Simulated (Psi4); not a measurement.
# TPSSh/def2-SVP (density fitting, core potential, sweep point 1) run of Br2FIn (SMILES [F][In]([Br])[Br])

Wanted: a single-point energy of Br2FIn. 

The results are computed with Psi4 1.11.

### Step 1. The molecule

The species is Br2FIn (4 atoms), typed as a singlet with charge 0. SMILES: `[F][In]([Br])[Br]`. The shape is that of a PBE0-D4/def2-TZVP optimisation.

Bond lengths: F1–In2 1.930 Å, In2–Br3 2.426 Å, In2–Br4 2.426 Å. Angles: F1–In2–Br3 117.1°, F1–In2–Br4 117.1°, Br3–In2–Br4 125.8°.

### Step 2. A single-point energy at TPSSh/def2-SVP (density fitting, core potential, sweep point 1)

File job.py:

```python
import psi4

psi4.set_memory('1600 MB')
psi4.set_num_threads(1)
psi4.core.set_output_file('run.log', False)

mol = psi4.geometry("""
0 1
F      0.420800     1.189000     1.538500
In     0.028100     0.026900     0.048700
Br     1.203500    -2.093300    -0.037700
Br    -1.596800     0.817200    -1.569800
symmetry c1
""")

psi4.set_options({
    'basis': 'def2-SVP',
    'scf_type': 'df',
})

energy_value, wavefunction = psi4.energy("tpssh", molecule=mol, return_wfn=True)
print(f'tpssh energy: {energy_value:.10f} Eh')
```

Launch:

```sh
python job.py
```

run.log:

```text
=> Loading Basis Set <=

    Name: DEF2-SVP
    Role: ORBITAL
    Keyword: BASIS

    !!!  WARNING: ECP capability is in beta. Please check occupations closely.  !!!

         ---------------------------------------------------------
                                   SCF
                              RKS Reference
                        1 Threads,   1525 MiB Core
         ---------------------------------------------------------

  ==> Geometry <==

    Molecular point group: c1
    Full point group: C1

    Geometry (in Angstrom), charge = 0, multiplicity = 1:

       Center              X                  Y                   Z               Mass
    ------------   -----------------  -----------------  -----------------  -----------------
         F            0.488721183129     1.446174001195     1.853975061790    18.998403162730
         IN           0.096021183129     0.284074001195     0.364175061790   114.903878776000
         BR           1.271421183129    -1.836125998805     0.277775061790    78.918337600000
         BR          -1.528878816871     1.074374001195    -1.254324938210    78.918337600000

  Running in c1 symmetry.

[... 85 lines left out ...]
    Weights Tolerance      =       1.00E-15
[... 56 lines left out ...]
   @DF-RKS iter SAD: -5433.63110520674036   -5.43363e+03   0.00000e+00
[... 1 line left out ...]
   @DF-RKS iter   2: -5436.36884438206744    3.92969e-01   2.18000e-02 DIIS/ADIIS
[... 1 line left out ...]
   @DF-RKS iter   4: -5437.47132774453894   -1.16236e-01   8.62661e-04 DIIS/ADIIS
[... 1 line left out ...]
   @DF-RKS iter   6: -5437.47394865358456   -1.11518e-03   8.60557e-05 DIIS
[... 1 line left out ...]
   @DF-RKS iter   8: -5437.47398565587901   -1.20438e-06   1.86238e-06 DIIS
[... 1 line left out ...]
  Energy and wave function converged.
[... 24 lines left out ...]

    Final Occupation by Irrep:
              A
    DOCC [    50 ]
    NA   [    50 ]
    NB   [    50 ]

  @DF-RKS Final Energy: -5437.47398567380696

   => Energetics <=

    Nuclear Repulsion Energy =            612.0845838124602096
    One-Electron Energy =               -8859.3502641784652951
    Two-Electron Energy =                2998.9887229468813530
    DFT Exchange-Correlation Energy =    -189.1970282546839144
    Empirical Dispersion Energy =           0.0000000000000000
    VV10 Nonlocal Energy =                  0.0000000000000000
    Total Energy =                      -5437.4739856738069648

Computation Completed

Properties will be evaluated at   0.000000,   0.000000,   0.000000 [a0]

Properties computed using the SCF density matrix

 Multipole Moments:

 ------------------------------------------------------------------------------------
     Multipole            Electronic (a.u.)      Nuclear  (a.u.)        Total (a.u.)
 ------------------------------------------------------------------------------------

 L = 1.  Multiply by 2.5417464519 to convert [e a0] to [Debye]
 Dipole X            :          4.8115659           -4.9058834           -0.0943175
 Dipole Y            :         14.2342595          -14.5134744           -0.2792149
 Dipole Z            :         18.2478841          -18.6058538           -0.3579697
 Magnitude           :                                                    0.4636799

 ------------------------------------------------------------------------------------

	total time  =          7 seconds =       0.12 minutes
```

The script printed:

```text
tpssh energy: -5437.4739856738 Eh
```

Wall time 8.4 s (1 thread of AMD EPYC 9R45 (Zen 5), shared host); peak memory 0.68 GiB.

### Step 3. Outcome

At TPSSh/def2-SVP (density fitting, core potential, sweep point 1):

| quantity | value |
| --- | --- |
| total energy | -5437.47399 Eh |
| dipole moment | 1.18 D |
| HOMO energy | -8.20 eV |
| LUMO energy | -3.34 eV |
| HOMO–LUMO gap | 4.86 eV |
